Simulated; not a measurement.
# Rb2Ge: a trial structure relaxed

Where does Rb2Ge go from the start given, MoSi2 (C11b) type (I4/mmm, No. 139)?

Program: an electronic-structure code. Level of theory: DFT PBE, scalar-relativistic, plane waves, PAW. These are calculated values, not measurements.

**1. The starting structure**

It takes space group I4/mmm (No. 139, tetragonal). Conventional cell: a = 4.282 Å, b = 4.282 Å, c = 10.504 Å, α = 90.00°, β = 90.00°, γ = 90.00°. Around Rb (site symmetry 4mm) lie 5 Rb at 3.47 to 3.51 Å and 5 Ge at 3.49 to 3.52 Å. Around Ge (site symmetry 4/mmm) lie 10 Rb at 3.49 to 3.52 Å.

Structure file:

```
Rb Ge
1.0
    -2.14087    2.14087    5.25181
     2.14087   -2.14087    5.25181
     2.14087    2.14087   -5.25181
Rb Ge
2 1
Direct
  0.66500 0.66500 0.00000
  0.33500 0.33500 0.00000
  0.00000 0.00000 0.00000
```

**2. Quick check of gap, pressure and forces**

File input.yaml:

```yaml
crystal:
  lattice:
    - [-2.1408657755, 2.1408657755, 5.2518113555]
    - [2.1408657755, -2.1408657755, 5.2518113555]
    - [2.1408657755, 2.1408657755, -5.2518113555]
  atoms:
    - { symbol: Rb, position: [0.665, 0.665, 0.0] }
    - { symbol: Rb, position: [0.335, 0.335, 0.0] }
    - { symbol: Ge, position: [0.0, 0.0, 0.0] }
basis:
  ecutwfc: 420
kpoints:
  mp_grid: { grid: [6, 6, 6] }
hamiltonian:
  xc: pbe
scf:
  occupations: { method: gaussian, width: 0.1 }
  lower_state_search: "off"
output:
  forces: true
  stress: true
  eigenvalues: true
```

Started as:

```
$ dft run input.yaml --threads 1 --pin off --max-ram 2560MiB --backend cpu --events-out ev --progress --plain --runs-dir out
```

The program printed, cut to the lines that bear on the results:

```text
[...]
SCF converged after 7 iterations
Free energy (F): -10828.403770 eV
[...]
E sigma→0 (E₀):  -10828.398531 eV
Entropy (-TS):   -0.010479 eV (-3.493 meV/atom)
Fermi energy:    7.050670 eV
[...]
--- Forces (eV/Å), atoms counted from 1 ---
  atom   1  Rb    -0.00000000     0.00000000    -0.26317564
  atom   2  Rb    -0.00000000     0.00000000     0.26317564
  atom   3  Ge    -0.00000000    -0.00000000     0.00000000
[...]
--- Stress (GPa, compression-positive) ---
        4.232563      -0.000000       0.000000
       -0.000000       4.232563       0.000000
        0.000000       0.000000       7.644051
  P = ⅓ Tr σ = 5.3697 GPa (53.697 kbar)
--- Band table (eV; the first three rows and the last of 30) ---
  k-point 0: bands = ["-20.9107", "-20.6210", "-16.8654", "-16.8596", "-16.7284", "-16.7284", "-16.6828", "-5.4363", "-5.1311", "-5.1311", "-4.5744", "-4.5744", "-4.5108", "-0.6420", "6.3497", "7.9438", "7.9438", "8.7426", "9.1397", "10.4794"]
[...]
```

It took 3.4 s on 1 thread of Arm Neoverse V1, shared host; peak memory 0.35 GiB.

Read-out: pressure 5.4 GPa, largest force 0.26 eV/Å, gap on this mesh none (metal). With stress or forces this large, a rough relaxation on a coarse mesh goes ahead of the careful one.

**3. Coarse relaxation**

input.yaml: that of step 2 with these lines changed.

```diff
@@ -22 +22,6 @@
   eigenvalues: true
+relax:
+  adjacent_minimum: "off"
+  f_tol: 0.04
+  max_steps: 70
+  cell: { stress_tol: 0.4 }
```

Started as:

```
$ dft run input.yaml --threads 1 --pin off --max-ram 2560MiB --backend cpu --events-out ev --progress --plain --runs-dir out
```

The program printed:

```text
Warning: RAYON_NUM_THREADS=1 ignored (pool sized by the plan → 1); use --threads N
basis.fft_grid_basis auto: the FFT boxes are laid along the combinations [[1, 0, 1], [0, 1, 1], [0, 0, 1]] of the cell's own vectors, 4.282, 4.282 and 6.062 Å long. The dense box has 30×30×45 points. Along the cell's own vectors, as sized, it would have 45×45×45, 2.25 times as many. Of the 16 symmetry operations that the crystal satisfies within crystal.symmetry.tolerance (time reversal apart; of a slab, those that keep its plane) the dense box along the cell's own vectors carries 16, and the one as laid loses 12 of those. basis.fft_grid_basis: typed keeps the cell's own vectors: state it where this run's energies or levels are differenced outside the engine with another run's, or held beside a run that keeps those vectors.
Engine: dft, aarch64-unknown-linux-gnu
Pseudopotentials: kind: paw
Pseudopotential: Rb, paw, valence charge 9, recommended cutoff 420 eV (normal), Rb.paw
Pseudopotential: Ge, paw, valence charge 14, recommended cutoff 420 eV (normal), Ge.paw
Functional definition: PBE
  parameter kappa = 0.804
  parameter beta = 0.06672455060314922
  exchange = pbe_x(kappa = kappa, mu = beta*pi^2/3)
  correlation = pbe_c(beta = beta)
Crystal: 3 atoms, lattice volume = 96.283 Å³
Basis set: ecut = 420 eV, 1897 PW (Γ), FFT grids on a1+a3, a2+a3, a3, exchange–correlation on 60×60×90 points (8 copies of the dense FFT grid, shifted against one another)
Bands: 20, of which v1, the nominal top of the filled ones, is band 16 counted from 1 (15 counted from 0)
Symmetry: 16 space group operations
Space group: I4/mmm (ITA 139), of the structure as read, at distance tolerance 4.6e-5 Å
k-points: 30 of 216
Non-local potential: Rb, projectors of the file, l = 0: 3, l = 1: 2, l = 2: 2
Non-local potential: Ge, projectors of the file, l = 0: 2, l = 1: 2, l = 2: 3, l = 3: 1
PAW form: soft (Blöchl's): semilocal exchange-correlation on the pseudo side does not see the compensation charge
PAW one-centre angular grid: Rb, 110 points (default); XC on 64 Gauss nodes
PAW one-centre angular grid: Ge, 590 points (default); XC on 64 Gauss nodes
Initial density: superposition of atomic densities (neutral atoms: chi_scale 0, normalization atom), corrected by the library's trained network
Initial wavefunctions: pseudopotential atomic-orbital guess
Functional: x = pbe(κ = 0.804, μ = 0.2195149727645171), c = pbe(β = 0.06672455060314922)
SCF iter   1: F=—  HF=-10828.415028 eV  |F-HF|=—  |Δ(HF+E_count)|=         —  Δρ=3.84e-3  dr2=3.46e-2  ethr=1.77e-3  ⟨swp⟩=8.1  Hψ=3129  notcnv=0
preconditioner: auto → Kerker (q_TF=auto, 2.271 Å⁻¹)  [metal: Δε(μ)=0.078 eV  Ē_g=11.581 eV  σ=0.100 eV  W_gap=0.38  n_scr=14 (ndim 8)  ℏωp=16.1 eV  f_vac=0.001  D(μ)=1.69/eV (n_scr^D=10)]
SCF iter   2: F=—  HF=-10828.409494 eV  |F-HF|=—  |Δ(HF+E_count)|=   5.53e-3  Δρ=2.52e-3  dr2=1.83e-2  ethr=1.08e-4  ⟨swp⟩=1.1  Hψ=843  notcnv=0
SCF iter   3: F=—  HF=-10828.403806 eV  |F-HF|=—  |Δ(HF+E_count)|=   5.69e-3  Δρ=6.84e-4  dr2=7.61e-4  ethr=5.73e-5  ⟨swp⟩=2.0  Hψ=697  notcnv=0
SCF iter   4: F=—  HF=-10828.403803 eV  |F-HF|=—  |Δ(HF+E_count)|=   2.17e-6  Δρ=2.30e-4  dr2=1.80e-4  ethr=2.38e-6  ⟨swp⟩=1.2  Hψ=619  notcnv=0
SCF iter   5: F=—  HF=-10828.403789 eV  |F-HF|=—  |Δ(HF+E_count)|=   1.46e-5  Δρ=6.34e-5  dr2=7.55e-6  ethr=5.62e-7  ⟨swp⟩=2.0  Hψ=830  notcnv=0
SCF iter   6: F=—  HF=-10828.403770 eV  |F-HF|=—  |Δ(HF+E_count)|=   1.90e-5  Δρ=1.88e-5  dr2=6.33e-7  ethr=2.36e-8  ⟨swp⟩=2.0  Hψ=865  notcnv=0
SCF iter   7: F=-10828.403770 eV  HF=-10828.403770 eV  |F-HF|=2.67e-8  |Δ(HF+E_count)|=   5.00e-7  Δρ=7.11e-6  dr2=4.89e-8  ethr=3.13e-10  ⟨swp⟩=7.4  Hψ=3243  notcnv=0
SCF 1 converged in 7 iterations: F = -10828.403770 eV  dr2 = 4.89e-8
relax step   1: F+E_penalty+E_count = -10828.40377028 eV  Δ(F+E_penalty+E_count) = +0.000e0 eV  max|allowed force component| = 2.632e-1 eV/Å  Δτ_max = 0.0000 Å  P = +5.370 GPa  Ω = 96.283 Å³  (7 SCF iters, dr2 threshold 1.00e-7 eV, accepted)
Crystal: 3 atoms, lattice volume = 105.806 Å³
Basis set: ecut = 420 eV, 2091 PW (Γ), FFT grids on a1+a3, a2+a3, a3, exchange–correlation on 60×60×90 points (8 copies of the dense FFT grid, shifted against one another)
Initial density: handed on by an earlier stage of this run
Initial wavefunctions: those handed on with the density
iter 1 solved again at ethr=4.76e-5 eV; its pass at ethr=3.10e-3 eV (dr2=1.52e-2 eV) is discarded
SCF iter   1: F=—  HF=-10828.689493 eV  |F-HF|=—  |Δ(HF+E_count)|=         —  Δρ=2.90e-3  dr2=1.59e-2  ethr=4.76e-5  ⟨swp⟩=2.2  Hψ=3838  notcnv=0
preconditioner: auto → Kerker (q_TF=auto, 2.235 Å⁻¹)  [metal: Δε(μ)=0.085 eV  Ē_g=11.445 eV  σ=0.100 eV  W_gap=0.44  n_scr=22 (ndim 8)  ℏωp=15.3 eV  f_vac=0.008  D(μ)=2.25/eV (n_scr^D=10)]
SCF iter   2: F=—  HF=-10828.686610 eV  |F-HF|=—  |Δ(HF+E_count)|=   2.88e-3  Δρ=1.69e-3  dr2=5.77e-3  ethr=4.76e-5  ⟨swp⟩=2.0  Hψ=980  notcnv=0
SCF iter   3: F=—  HF=-10828.685529 eV  |F-HF|=—  |Δ(HF+E_count)|=   1.08e-3  Δρ=6.19e-4  dr2=6.43e-4  ethr=1.80e-5  ⟨swp⟩=2.0  Hψ=1019  notcnv=0
SCF iter   4: F=—  HF=-10828.685232 eV  |F-HF|=—  |Δ(HF+E_count)|=   2.97e-4  Δρ=2.28e-4  dr2=1.06e-4  ethr=2.01e-6  ⟨swp⟩=2.0  Hψ=1019  notcnv=0
SCF iter   5: F=—  HF=-10828.685242 eV  |F-HF|=—  |Δ(HF+E_count)|=   9.69e-6  Δρ=6.23e-5  dr2=6.47e-6  ethr=3.33e-7  ⟨swp⟩=2.0  Hψ=711  notcnv=0
SCF iter   6: F=—  HF=-10828.685242 eV  |F-HF|=—  |Δ(HF+E_count)|=   9.53e-7  Δρ=1.61e-5  dr2=6.70e-7  ethr=2.02e-8  ⟨swp⟩=2.0  Hψ=1019  notcnv=0
SCF iter   7: F=-10828.685243 eV  HF=-10828.685243 eV  |F-HF|=6.70e-9  |Δ(HF+E_count)|=   7.59e-8  Δρ=5.70e-6  dr2=1.12e-7  ethr=9.37e-10  ⟨swp⟩=6.9  Hψ=3029  notcnv=0
SCF 2 converged in 7 iterations: F = -10828.685243 eV  dr2 = 1.12e-7
relax step   2: F+E_penalty+E_count = -10828.68524253 eV  Δ(F+E_penalty+E_count) = -2.815e-1 eV  max|allowed force component| = 1.357e-1 eV/Å  Δτ_max = 0.0418 Å  P = +2.884 GPa  Ω = 105.806 Å³  energy of the carried Pulay correction = -3.902e-4 eV  (7 SCF iters, dr2 threshold 3.00e-7 eV, accepted)
Crystal: 3 atoms, lattice volume = 116.633 Å³
Basis set: ecut = 420 eV, 2291 PW (Γ), FFT grids on a1+a3, a2+a3, a3, exchange–correlation on 60×60×90 points (8 copies of the dense FFT grid, shifted against one another)
iter 1 solved again at ethr=6.72e-5 eV; its pass at ethr=3.10e-3 eV (dr2=2.15e-2 eV) is discarded
SCF iter   1: F=—  HF=-10828.842972 eV  |F-HF|=—  |Δ(HF+E_count)|=         —  Δρ=2.96e-3  dr2=2.25e-2  ethr=6.72e-5  ⟨swp⟩=2.1  Hψ=3877  notcnv=0
preconditioner: auto → LDOS  [metal: Δε(μ)=0.051 eV  Ē_g=11.317 eV  σ=0.100 eV  W_gap=0.27  n_scr=24 (ndim 8)  ℏωp=14.6 eV  f_vac=0.012  D(μ)=2.61/eV (n_scr^D=14)  β→1.0]
SCF iter   2: F=—  HF=-10828.839272 eV  |F-HF|=—  |Δ(HF+E_count)|=   3.70e-3  Δρ=1.92e-3  dr2=5.90e-3  ethr=6.72e-5  ⟨swp⟩=2.0  Hψ=1130  notcnv=0
preconditioner: auto → Kerker (q_TF=auto, 2.199 Å⁻¹)  [metal: Δε(μ)=0.038 eV  Ē_g=11.267 eV  σ=0.100 eV  W_gap=0.21  n_scr=24 (ndim 8)  ℏωp=14.6 eV  f_vac=0.008  D(μ)=2.12/eV (n_scr^D=10)  β→0.5]
SCF iter   3: F=—  HF=-10828.836764 eV  |F-HF|=—  |Δ(HF+E_count)|=   2.51e-3  Δρ=5.18e-4  dr2=4.21e-4  ethr=1.84e-5  ⟨swp⟩=2.0  Hψ=1019  notcnv=0
SCF iter   4: F=—  HF=-10828.836888 eV  |F-HF|=—  |Δ(HF+E_count)|=   1.24e-4  Δρ=2.36e-4  dr2=9.70e-5  ethr=1.32e-6  ⟨swp⟩=2.5  Hψ=925  notcnv=0
SCF iter   5: F=—  HF=-10828.836964 eV  |F-HF|=—  |Δ(HF+E_count)|=   7.58e-5  Δρ=7.98e-5  dr2=1.54e-5  ethr=3.03e-7  ⟨swp⟩=2.1  Hψ=1019  notcnv=0
SCF iter   6: F=—  HF=-10828.836976 eV  |F-HF|=—  |Δ(HF+E_count)|=   1.18e-5  Δρ=1.87e-5  dr2=8.42e-7  ethr=4.80e-8  ⟨swp⟩=2.0  Hψ=1020  notcnv=0
SCF iter   7: F=-10828.836976 eV  HF=-10828.836976 eV  |F-HF|=2.15e-10  |Δ(HF+E_count)|=   1.61e-7  Δρ=6.48e-6  dr2=1.20e-7  ethr=9.37e-10  ⟨swp⟩=7.0  Hψ=3132  notcnv=0
SCF 3 converged in 7 iterations: F = -10828.836976 eV  dr2 = 1.20e-7
relax step   3: F+E_penalty+E_count = -10828.83697571 eV  Δ(F+E_penalty+E_count) = -1.517e-1 eV  max|allowed force component| = 7.388e-2 eV/Å  Δτ_max = 0.0421 Å  P = +1.116 GPa  Ω = 116.633 Å³  energy of the carried Pulay correction = -7.917e-4 eV  (7 SCF iters, dr2 threshold 3.00e-7 eV, accepted)
[... from here on, the SCF cycles and remarks between the steps are left out ...]
relax step   4: F+E_penalty+E_count = -10828.88251810 eV  Δ(F+E_penalty+E_count) = -4.554e-2 eV  max|allowed force component| = 2.311e-2 eV/Å  Δτ_max = 0.0444 Å  P = +0.193 GPa  Ω = 124.825 Å³  energy of the carried Pulay correction = -1.070e-3 eV  (6 SCF iters, dr2 threshold 3.00e-7 eV, accepted)
relax step   5: F+E_penalty+E_count = -10828.89273901 eV  Δ(F+E_penalty+E_count) = -1.022e-2 eV  max|allowed force component| = 2.354e-2 eV/Å  Δτ_max = 0.0282 Å  P = -0.111 GPa  Ω = 127.498 Å³  energy of the carried Pulay correction = -1.156e-3 eV  (6 SCF iters, dr2 threshold 3.00e-7 eV, accepted)
relax step   6: F+E_penalty+E_count = -10828.91139275 eV  Δ(F+E_penalty+E_count) = -1.865e-2 eV  max|allowed force component| = 2.397e-2 eV/Å  Δτ_max = 0.0000 Å  P = +0.149 GPa  Ω = 127.498 Å³  stress off target by 5.69e-1 GPa  SCF on the basis re-selected at this cell (its energy is not comparable with the rows above)  (9 SCF iters)
relax step   7: F+E_penalty+E_count = -10828.93071130 eV  Δ(F+E_penalty+E_count) = -1.932e-2 eV  max|allowed force component| = 3.213e-3 eV/Å  Δτ_max = 0.0441 Å  P = +0.208 GPa  Ω = 128.134 Å³  energy of the carried Pulay correction = -2.271e-5 eV  (7 SCF iters, dr2 threshold 3.00e-7 eV, accepted)
relax step   8: F+E_penalty+E_count = -10828.94441840 eV  Δ(F+E_penalty+E_count) = -1.371e-2 eV  max|allowed force component| = 3.315e-2 eV/Å  Δτ_max = 0.0253 Å  P = +0.148 GPa  Ω = 129.888 Å³  energy of the carried Pulay correction = -8.261e-5 eV  (6 SCF iters, dr2 threshold 3.00e-7 eV, accepted)
relax step   9: F+E_penalty+E_count = -10828.95239179 eV  Δ(F+E_penalty+E_count) = -7.973e-3 eV  max|allowed force component| = 9.972e-2 eV/Å  Δτ_max = 0.0750 Å  P = +0.318 GPa  Ω = 132.006 Å³  energy of the carried Pulay correction = -1.691e-4 eV  (8 SCF iters, accepted)
relax step  10: F+E_penalty+E_count = -10828.96437262 eV  Δ(F+E_penalty+E_count) = -1.198e-2 eV  max|allowed force component| = 1.056e-2 eV/Å  Δτ_max = 0.0065 Å  P = +0.040 GPa  Ω = 135.367 Å³  energy of the carried Pulay correction = -3.455e-4 eV  (6 SCF iters, dr2 threshold 3.00e-7 eV, accepted)
relax step  11: F+E_penalty+E_count = -10828.96467379 eV  Δ(F+E_penalty+E_count) = -3.012e-4 eV  max|allowed force component| = 2.031e-2 eV/Å  Δτ_max = 0.0314 Å  P = -0.003 GPa  Ω = 136.817 Å³  energy of the carried Pulay correction = -4.428e-4 eV  (8 SCF iters, accepted)
relax step  12: F+E_penalty+E_count = -10828.96583073 eV  Δ(F+E_penalty+E_count) = -1.157e-3 eV  max|allowed force component| = 3.732e-3 eV/Å  Δτ_max = 0.0210 Å  P = -0.007 GPa  Ω = 136.118 Å³  energy of the carried Pulay correction = -3.950e-4 eV  (8 SCF iters, accepted)
Basis set: ecut = 420 eV, 2673 PW (Γ), FFT grids on a1+a3, a2+a3, a3, exchange–correlation on 60×60×108 points (8 copies of the dense FFT grid, shifted against one another)
iter 1 solved again at ethr=1.14e-5 eV; its pass at ethr=3.10e-3 eV (dr2=3.65e-3 eV) is discarded
SCF iter   1: F=—  HF=-10828.895542 eV  |F-HF|=—  |Δ(HF+E_count)|=         —  Δρ=2.12e-3  dr2=3.05e-3  ethr=1.14e-5  ⟨swp⟩=2.2  Hψ=4143  notcnv=0
preconditioner: auto → LDOS  [metal: Δε(μ)=0.066 eV  Ē_g=10.939 eV  σ=0.100 eV  W_gap=0.35  n_scr=24 (ndim 8)  ℏωp=13.5 eV  f_vac=0.029  D(μ)=2.42/eV (n_scr^D=12)  β→1.0]
SCF iter   2: F=—  HF=-10828.977747 eV  |F-HF|=—  |Δ(HF+E_count)|=   8.22e-2  Δρ=5.48e-4  dr2=2.88e-3  ethr=9.53e-6  ⟨swp⟩=2.0  Hψ=1135  notcnv=0
SCF iter   3: F=—  HF=-10828.976286 eV  |F-HF|=—  |Δ(HF+E_count)|=   1.46e-3  Δρ=2.98e-4  dr2=4.00e-4  ethr=8.99e-6  ⟨swp⟩=2.7  Hψ=1023  notcnv=0
SCF iter   4: F=—  HF=-10828.977020 eV  |F-HF|=—  |Δ(HF+E_count)|=   7.34e-4  Δρ=1.65e-4  dr2=1.95e-4  ethr=1.25e-6  ⟨swp⟩=1.0  Hψ=600  notcnv=0
SCF iter   5: F=—  HF=-10828.977070 eV  |F-HF|=—  |Δ(HF+E_count)|=   4.95e-5  Δρ=6.92e-5  dr2=3.62e-5  ethr=6.09e-7  ⟨swp⟩=2.8  Hψ=1002  notcnv=0
SCF iter   6: F=—  HF=-10828.977084 eV  |F-HF|=—  |Δ(HF+E_count)|=   1.48e-5  Δρ=2.27e-5  dr2=2.66e-6  ethr=1.13e-7  ⟨swp⟩=2.8  Hψ=1012  notcnv=0
SCF iter   7: F=—  HF=-10828.977085 eV  |F-HF|=—  |Δ(HF+E_count)|=   2.18e-7  Δρ=6.92e-6  dr2=2.66e-7  ethr=8.30e-9  ⟨swp⟩=2.0  Hψ=686  notcnv=0
SCF iter   8: F=—  HF=-10828.977085 eV  |F-HF|=—  |Δ(HF+E_count)|=   3.35e-8  Δρ=1.19e-6  dr2=1.37e-8  ethr=8.31e-10  ⟨swp⟩=2.0  Hψ=693  notcnv=0
SCF iter   9: F=-10828.977085 eV  HF=-10828.977085 eV  |F-HF|=5.46e-10  |Δ(HF+E_count)|=  6.64e-10  Δρ=3.23e-7  dr2=1.00e-9  ethr=6.00e-12  ⟨swp⟩=3.1  Hψ=2496  notcnv=0
SCF 13 converged in 9 iterations: F = -10828.977085 eV  dr2 = 1.00e-9
relax step  13: F+E_penalty+E_count = -10828.97708473 eV  Δ(F+E_penalty+E_count) = -1.125e-2 eV  max|allowed force component| = 3.932e-3 eV/Å  Δτ_max = 0.0000 Å  P = +0.124 GPa  Ω = 136.118 Å³  stress off target by 3.57e-1 GPa  SCF on the basis re-selected at this cell (its energy is not comparable with the rows above)  (9 SCF iters)
basis re-selected at this cell: Δ(F+E_penalty+E_count) = -1.125e-2 eV, ΔP = +0.131 GPa vs the last step (what re-selecting the basis moved, of the pressure what is left beyond the Pulay correction that the steps carried, after the strain that the cell walked since its last selection, with what the two solves' SCF thresholds leave and, on support functions, any second-order correction that the steps lacked; it is no measure of the basis error at this ecutwfc). The dense FFT grid was sized anew with the basis: this SCF ran on 30×30×54 points, the steps before it on 32×32×48, so part of this shift can come from that change (see relax.cell in the input reference). This SCF's stress stands 3.57e-1 GPa from its target on what of the cell is left free (relax.cell.stress_tol is 4.00e-1 GPa) and its largest allowed force component is 3.93e-3 eV/Å (relax.f_tol is 4.00e-2 eV/Å): within both
SCF converged after 9 iterations
Free energy (F): -10828.977085 eV
Harris-Foulkes:  -10828.977085 eV  (|F-HF|=5.46e-10)
Internal energy: -10828.965177 eV  (E = F + TS)
E sigma→0 (E₀):  -10828.971131 eV
Entropy (-TS):   -0.011907 eV (-3.969 meV/atom)
Fermi energy:    4.288944 eV
--- Per-component energies (eV) ---
  E_band       = -375.089694
  E_kinetic    = 493.378693
  E_local      = -4228.793059  (includes V_loc(G=0)·N_el)
  E_nonlocal   = 761.944589
  E_hartree    = 1657.475425
  E_xc         = -334.794404
  E_vxc        = -335.704142  (∫ρ·V_xc dr)
  E_paw        = -7252.576252  (= ΣΔE_a)
  E_vpaw       = -380.865793  (= ΣTr[D̂ρ^β])
  E_aug_tail   = 0.000303  (compensation charges beyond the density's cutoff)
  E_ewald      = -1925.600474
  E_smearing   = -0.011907  (= −TS)
  E_closure    = -0.000000  (closes the sum)
  Σ components = -10828.977085   (vs F -10828.977085, Δ=0.00e0)
--- Forces (eV/Å), atoms counted from 1 ---
  atom   1  Rb    -0.00000000     0.00000000    -0.00393183
  atom   2  Rb     0.00000000     0.00000000     0.00393183
  atom   3  Ge    -0.00000000    -0.00000000     0.00000000
  max |Σ_I F_I| component: 3.47e-17 eV/Å
--- Stress (GPa, compression-positive) ---
        0.007129       0.000000       0.000000
        0.000000       0.007129      -0.000000
        0.000000      -0.000000       0.356690
  P = ⅓ Tr σ = 0.1236 GPa (1.236 kbar)
--- Band table (eV; the first three rows and the last of 30) ---
  k-point 0: bands = ["-23.5445", "-23.5172", "-19.8537", "-19.8499", "-19.7647", "-19.7647", "-19.7321", "-7.9576", "-7.5393", "-7.5376", "-7.5376", "-7.5248", "-7.5248", "-3.1710", "3.2731", "4.0563", "5.4846", "5.4846", "7.4724", "7.5361"]
  k-point 1: bands = ["-23.5372", "-23.5131", "-19.8540", "-19.8491", "-19.7649", "-19.7648", "-19.7318", "-7.9102", "-7.6174", "-7.6046", "-7.5926", "-7.5753", "-7.5223", "-2.9755", "3.6971", "3.9566", "4.6489", "5.2846", "7.4701", "8.5805"]
  k-point 2: bands = ["-23.5227", "-23.5050", "-19.8544", "-19.8476", "-19.7651", "-19.7650", "-19.7312", "-7.8270", "-7.7460", "-7.7001", "-7.6747", "-7.6634", "-7.5462", "-2.6778", "3.7147", "3.7877", "4.1472", "5.4473", "7.2204", "7.9265"]
  k-point 29: bands = ["-23.5326", "-23.5291", "-19.8537", "-19.8499", "-19.7647", "-19.7647", "-19.7321", "-7.8207", "-7.6936", "-7.5673", "-7.5673", "-7.4946", "-7.4946", "-3.1243", "2.5839", "5.4821", "5.4821", "6.0985", "6.3511", "6.9251"]
--- Relaxed structure (11 steps of the walk, 11 accepted, 2 SCFs on fresh bases) ---
  F+E_penalty+E_count = -10828.97708473 eV   max|allowed force component| = 3.932e-3 eV/Å   (the final SCF, on the basis selected at the relaxed cell)
  cell:  # Å, volume = 136.1179 Å³
    - [-2.154349283969011, 2.154349283969011, 7.332007452267712]
    - [2.154349283969011, -2.154349283969011, 7.332007452267712]
    - [2.154349283969011, 2.154349283969011, -7.332007452267712]
  atoms:
    - { symbol: Rb, position: [0.6347426216468393, 0.6347426216468393, -5.337320170706318e-34] }
    - { symbol: Rb, position: [0.36525737835316097, 0.36525737835316097, -3.407382044599344e-34] }
    - { symbol: Ge, position: [8.80825482131407e-19, 8.808254821314075e-19, 4.1911206432458445e-34] }
```

It took 70 s on 1 thread of Arm Neoverse V1, shared host; peak memory 0.4 GiB.

Step by step:

```csv
step,energy from step 1 (eV/cell),largest force component (eV/Å),pressure (GPa),volume (Å³)
1,0.0000,0.2632,5.37,96.28
2,-0.2815,0.1357,2.88,105.81
3,-0.4332,0.0739,1.12,116.63
4,-0.4787,0.0231,0.19,124.82
5,-0.4890,0.0235,-0.11,127.50
6,-0.5076,0.0240,0.15,127.50
7,-0.5269,0.0032,0.21,128.13
8,-0.5406,0.0332,0.15,129.89
9,-0.5486,0.0997,0.32,132.01
10,-0.5606,0.0106,0.04,135.37
11,-0.5609,0.0203,0.00,136.82
12,-0.5621,0.0037,-0.01,136.12
13,-0.5733,0.0039,0.12,136.12
```

Step 1 is the start. Steps 6, 13 each repeat the geometry before them on a plane-wave basis chosen anew, so the energy can jump there without any move.

Lengths and angles in the start's conventional setting:

|  | before | after | change |
| --- | --- | --- | --- |
| a (Å) | 4.282 | 4.309 | +0.6 % |
| b (Å) | 4.282 | 4.309 | +0.6 % |
| c (Å) | 10.504 | 14.664 | +39.6 % |
| volume (Å³/atom) | 32.09 | 45.37 | +41.4 % |
| shortest distance (Å) | 3.466 | 3.631 | +4.8 % |
| space group (0.01 Å) | I4/mmm | I4/mmm | same |

Forces and stress were held to the start's 16 operations: a distortion of lower symmetry was not tested.

(Part 1 of 4 ends here.)
